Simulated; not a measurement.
**CH2SeTe: ladder of basis sets from a Python script**

How does the energy of CH2SeTe converge with the basis? Aim: a ladder of basis sets, for CH2SeTe, run from a script. SMILES: [Se]=C[TeH].

Computed with an electronic-structure code through its Python package. The levels of theory stand in the script.

## (1) The system

Bond lengths: Se1–C2 1.944 Å, C2–Te3 2.107 Å, C2–H4 1.087 Å, Te3–H5 1.706 Å. Angles: Se1–C2–Te3 123.8°, Se1–C2–H4 118.9°, Te3–C2–H4 117.2°, C2–Te3–H5 91.2°.

No structure file is read: the coordinates are typed or built in the script.

## (2) The script

The input, basis_ch2sete.py:

```python
# -*- coding: utf-8 -*-
"""How the energy of CH2SeTe converges with the basis."""

import warnings

import dft as az

warnings.simplefilter("ignore", az.DeckWarning)

ch2sete = (
    az.Crystal.molecule()
    .atom("Se", (-1.3777, -1.4843, -0.9467))
    .atom("C", (-0.0289, -0.6281, 0.1608))
    .atom("Te", (1.2045, 0.9472, -0.5006))
    .atom("H", (0.1535, -1.0152, 1.1603))
    .atom("H", (0.0985, 2.1067, 0.0848))
)

job = ch2sete.calculation().functional("B3LYP")

energies = {}
for basis in ["def2-SVP", "def2-SVPD", "def2-TZVP", "def2-TZVPP"]:
    r = job.basis(gaussian=basis).run(threads=1).report
    size = r["n_frozen"] + r["n_occupied"][0] + r["n_virtual"][0]
    energies[basis] = (r["reference_energy_ev"] / 27.211386246, r["free_energy_ev"] / 27.211386246)
    print(f"{basis:14s} {size:4d} orbitals  reference {energies[basis][0]:14.6f} Ha  total {energies[basis][1]:14.6f} Ha")

last = energies["def2-TZVPP"][1]
for basis, (_, total) in energies.items():
    print(f"{basis:14s} lies {27.211386 * (total - last):9.4f} eV above def2-TZVPP")
```

## (3) The input behind the calls

The engine receives this input (first run):

```yaml
crystal:
  periodic: [false, false, false]
  atoms:
    - { symbol: Se, position_ang: [-1.3777, -1.4843, -0.9467] }
    - { symbol: C, position_ang: [-0.0289, -0.6281, 0.1608] }
    - { symbol: Te, position_ang: [1.2045, 0.9472, -0.5006] }
    - { symbol: H, position_ang: [0.1535, -1.0152, 1.1603] }
    - { symbol: H, position_ang: [0.0985, 2.1067, 0.0848] }
basis:
  gaussian:
    orbitals: def2-SVP
hamiltonian:
  xc: b3lyp
```

## (4) Launch

Started as:

```sh
python basis_ch2sete.py
```

Output:

```text
def2-SVP         82 orbitals  reference   -2708.602150 Ha  total   -2708.602150 Ha
def2-SVPD       112 orbitals  reference   -2708.610127 Ha  total   -2708.610127 Ha
def2-TZVP       141 orbitals  reference   -2708.955274 Ha  total   -2708.955274 Ha
def2-TZVPP      157 orbitals  reference   -2708.956094 Ha  total   -2708.956094 Ha
def2-SVP       lies    9.6313 eV above def2-TZVPP
def2-SVPD      lies    9.4142 eV above def2-TZVPP
def2-TZVP      lies    0.0223 eV above def2-TZVPP
def2-TZVPP     lies    0.0000 eV above def2-TZVPP
```

Wall time 21 s (1 thread of Arm Neoverse V1, shared host); peak memory 0.39 GiB.

## (5) Inputs of later runs

The engine's inputs for the other runs:

Run 2, against run 1:

```diff
@@ -11 +11 @@
-    orbitals: def2-SVP
+    orbitals: def2-SVPD
```

Run 3, against run 1:

```diff
@@ -11 +11 @@
-    orbitals: def2-SVP
+    orbitals: def2-TZVP
```

Run 4, against run 1:

```diff
@@ -11 +11 @@
-    orbitals: def2-SVP
+    orbitals: def2-TZVPP
```

## (6) What each run gave

From the records of these 4 runs:

```
run       basis  energy (eV)  SCF cycles  CPU time (s)
  1    def2-SVP  -73704.8193          19           3.3
  2   def2-SVPD  -73705.0364          18           5.3
  3   def2-TZVP  -73714.4283          20           5.6
  4  def2-TZVPP  -73714.4506          20           6.5
```

## (7) What came out

| quantity | value |
| --- | --- |
| runs compared | 4 |
| change of the total from set to set | -0.217, -9.392, -0.022 eV |

**Reading.** Against def2-SVP: def2-SVPD -8.0 mHa, def2-TZVP -353.1 mHa and def2-TZVPP -353.9 mHa. The last step alone is -0.82 mHa (these two sets differ little on atoms other than hydrogen). From the first set to the last the time grows from 3.3 to 6.5 s. What to keep in mind:
- The drop along the ladder measures the basis error, and is no property of the molecule.
- The geometry is a force-field or estimated start, not a minimum of this method, and the last set is no limit. Much of the fall in a total is atomic energy, which cancels in bond and reaction energies.
- def2 sets replace the cores of elements past krypton by effective core potentials.
- b3lyp holds the VWN-RPA fit, as in Gaussian; the form of ORCA and Turbomole is b3lyp5.
